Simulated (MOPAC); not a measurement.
# C2H7B2N (SMILES BC1BNC1): PM6-DH2

Aim: the vertical ionisation energy of C2H7B2N at PM6-DH2, from 2 runs. 

The calculation is run with MOPAC 23.2.5.

9 further runs of the same task are left out: 2 that didn't finish, 7 set aside as unsound or not needed.

**1. The structure to begin with**

C2H7B2N: 12 atoms, total charge 0, spin state singlet. As SMILES, `BC1BNC1`. The shape was relaxed beforehand at PM6-DH2.

Bond lengths: B1–C2 1.537 Å, C2–B3 1.631 Å, B3–N4 1.402 Å, C2–C5 1.541 Å, N4–C5 1.493 Å, B1–H6 1.184 Å, B1–H7 1.184 Å, C2–H8 1.091 Å, B3–H9 1.177 Å, N4–H10 0.989 Å, C5–H11 1.105 Å, C5–H12 1.105 Å. Some angles: B1–C2–B3 101.7°, B1–C2–C5 118.0°, B3–C2–C5 83.6°, C2–B3–N4 91.2°, B3–N4–C5 93.8°, C2–C5–N4 91.4°, B1–C2–H8 115.6°, B3–C2–H8 116.5°, C5–C2–H8 116.1°, C2–B1–H6 120.5°.

**2. The harmonic vibrations at PM6-DH2**

input.mop

```
PM6-DH2 FORCE THERMO AUX(PRECISION=6) THREADS=1
C2H7B2N, PM6-DH2
BC1BNC1
B -1.223286 1 -0.917954 1 0.801073 1
C -0.676284 1 0.325887 1 0.083662 1
B 0.763869 1 0.528427 1 0.821745 1
N 1.445313 1 0.324104 1 -0.386566 1
C 0.192752 1 0.112581 1 -1.171490 1
H -0.913200 1 -2.002583 1 0.442222 1
H -1.919868 1 -0.762991 1 1.745905 1
H -1.340882 1 1.191178 1 0.066782 1
H 1.098639 1 0.762045 1 1.925195 1
H 2.370014 1 0.302872 1 -0.737969 1
H 0.042325 1 0.860925 1 -1.969919 1
H 0.122563 1 -0.891872 1 -1.627564 1
```

Launch:

```sh
mopac input.mop
```

input.out:

```text
MOPAC v23.2.5
PM6-DH2 CALCULATION RESULTS
[...]
           Empirical Formula: C2 H7 N B2  =    12 atoms
      MOLECULAR POINT GROUP   :   C1
[...]
 DIPOLE           X         Y         Z       TOTAL
 POINT-CHG.     0.507     0.165     0.666     0.853
 HYBRID         0.841    -0.045     0.742     1.123
 SUM            1.348     0.120     1.408     1.953
          GRADIENT NORM =   0.07646
[...]
          ZERO POINT ENERGY      57.480 KCAL/MOL
[...]
 FREQUENCY           142.07         B  1 -- C  2         +13.7% (310.5%)      0.0%
[...]
 FREQUENCY           228.72         B  1 -- B  3         +17.9% (197.5%)     19.0%
[...]
 FREQUENCY          2843.24         N  4 -- H 10         +96.2% ( 99.8%)    100.0%
[...]
 FREQUENCY          2862.44         B  1 -- H  6         +49.3% ( 70.6%)     94.5%
[...]
 FREQUENCY          2953.18         B  3 -- H  9         +91.2% ( 99.0%)    100.0%
[...]
 FREQUENCY          2954.48         B  1 -- H  7         +47.9% ( 71.1%)     97.5%
[...]
   TEMP. (K)   PARTITION FUNCTION   H.O.F.    ENTHALPY  HEAT CAPACITY ENTROPY
                                   KCAL/MOL   CAL/MOLE    CAL/K/MOL  CAL/K/MOL
 298.00  VIB.     0.6730D+01                  1835.9118    14.8795     9.9496
         ROT.     0.6184D+05                   888.2803     2.9808    24.9042
         INT.     0.4162D+06                  2724.1921    17.8604    34.8538
         TRA.     0.5267D+27                  1480.4672     4.9680    38.5088
         TOT.                        9.753    4204.6593    22.8284    73.3627
 200.00  VIB.     0.2618D+01                   699.8604     8.4919     5.4116
         ROT.     0.3400D+05                   596.1613     2.9808    23.7155
[...]
           FORCE CONSTANT IN CARTESIAN COORDINATES (Millidynes/A)
    ATOM   CHEMICAL       X               Y               Z
   NUMBER   SYMBOL  FORCE CONSTANT  FORCE CONSTANT  FORCE CONSTANT
      1       B        7.558264        1.865930        7.695834
      2       C        7.553983        5.325391        6.445911
      3       B        2.828629        6.983896        7.784440
      4       N        3.504147        8.053007        8.341384
      5       C        6.182866        7.237807        7.026619
      6       H        1.633373        0.252856        3.477818
      7       H        1.502519        0.235913        3.623403
      8       H        1.218496        1.548636        2.467392
      9       H        0.451798        2.823419        2.168402
     10       H        1.157562        2.028612        2.236706
[...]
 * JOB ENDED NORMALLY *
[...]
```

It took 0.25 s on 1 thread of Arm Neoverse N1, shared host.

**3. The doublet cation: a single-point energy at PM6-DH2**

mol.mop

```
PM6-DH2 1SCF DISP CHARGE=1 AUX(PRECISION=6) THREADS=1


B     -1.223286 1    -0.917954 1     0.801073 1
C     -0.676284 1     0.325887 1     0.083662 1
B      0.763869 1     0.528427 1     0.821745 1
N      1.445313 1     0.324104 1    -0.386566 1
C      0.192752 1     0.112581 1    -1.171490 1
H     -0.913200 1    -2.002583 1     0.442222 1
H     -1.919868 1    -0.762991 1     1.745905 1
H     -1.340882 1     1.191178 1     0.066782 1
H      1.098639 1     0.762045 1     1.925195 1
H      2.370014 1     0.302872 1    -0.737969 1
H      0.042325 1     0.860925 1    -1.969919 1
H      0.122563 1    -0.891872 1    -1.627564 1
```

Launch:

```sh
mopac mol.mop
```

mol.out:

```text
MOPAC v23.2.5
PM6-DH2 CALCULATION RESULTS
[...]
           Empirical Formula: C2 H7 N B2  =    12 atoms
      MOLECULAR POINT GROUP   :   C1
[...]
     SCF FIELD WAS ACHIEVED
[...]
                              SUM =        227.16593 KCAL/MOL = FINAL HEAT OF FORMATION
          TOTAL ENERGY            =       -620.56590 EV
          ELECTRONIC ENERGY       =      -2418.20129 EV
          CORE-CORE REPULSION     =       1797.63539 EV
          COSMO AREA              =        116.94 SQUARE ANGSTROMS
          COSMO VOLUME            =        104.35 CUBIC ANGSTROMS
          IONIZATION POTENTIAL    =         15.259715 EV
          ALPHA SOMO LUMO (EV)    =        -15.264 -5.284
          BETA  SOMO LUMO (EV)    =        -15.260 -8.844
          NO. OF ALPHA ELECTRONS  =         13
          NO. OF BETA  ELECTRONS  =         12
          MOLECULAR WEIGHT        =         66.7040         POINT GROUP:  C1
[...]
                             CARTESIAN COORDINATES
   1    B       -1.223286000    -0.917954000     0.801073000
   2    C       -0.676284000     0.325887000     0.083662000
   3    B        0.763869000     0.528427000     0.821745000
   4    N        1.445313000     0.324104000    -0.386566000
   5    C        0.192752000     0.112581000    -1.171490000
   6    H       -0.913200000    -2.002583000     0.442222000
   7    H       -1.919868000    -0.762991000     1.745905000
   8    H       -1.340882000     1.191178000     0.066782000
   9    H        1.098639000     0.762045000     1.925195000
  10    H        2.370014000     0.302872000    -0.737969000
  11    H        0.042325000     0.860925000    -1.969919000
  12    H        0.122563000    -0.891872000    -1.627564000
[...]
              NET ATOMIC CHARGES AND DIPOLE CONTRIBUTIONS
  ATOM NO.   TYPE          CHARGE      No. of ELECS.   s-Pop       p-Pop
    1          B           0.117280        2.8827     1.12854     1.75418
    2          C          -0.472008        4.4720     1.14122     3.33078
    3          B           0.375592        2.6244     1.08158     1.54283
    4          N           0.036613        4.9634     1.49504     3.46835
    5          C          -0.194195        4.1942     1.12548     3.06872
    6          H           0.036827        0.9632     0.96317
    7          H           0.061341        0.9387     0.93866
    8          H           0.218436        0.7816     0.78156
    9          H           0.099047        0.9010     0.90095
   10          H           0.267271        0.7327     0.73273
   11          H           0.225201        0.7748     0.77480
   12          H           0.228596        0.7714     0.77140
 DIPOLE           X         Y         Z       TOTAL
 POINT-CHG.     3.265     0.660    -0.439     3.360
 HYBRID         0.764     0.371    -1.299     1.552
 SUM            4.030     1.030    -1.738     4.508
[...]
                    (S**2)  =    0.763893
[...]
 * JOB ENDED NORMALLY *
[...]
```

Wall time 0.14 s (1 thread of Arm Neoverse N1, shared host).

**4. What came out**

Level: PM6-DH2.

| quantity | value |
| --- | --- |
| run 2, PM6-DH2: heat of formation | 9.8 kcal/mol |
| run 2, PM6-DH2: lowest harmonic wavenumber | 142 cm⁻¹ |
| run 2, PM6-DH2: highest harmonic wavenumber | 2954 cm⁻¹ |
| run 2, PM6-DH2: zero-point energy | 240.5 kJ/mol |
| doublet cation: total energy | -22.80538 Eh |
| doublet cation: HOMO energy (over α and β) | -15.26 eV |
| doublet cation: LUMO energy (over α and β) | -8.84 eV |
| doublet cation: dispersion energy | -2.31 kJ/mol |
| doublet cation: heat of formation | 227.2 kcal/mol |
| doublet cation: ⟨S²⟩ | 0.764 |
| vertical ionisation energy (to the doublet cation) | 9.428 eV |

In words: Removing an electron at fixed nuclei costs 9.43 eV (910 kJ/mol). All 30 modes (run 2, PM6-DH2) are real, so the shape is a minimum at this level.
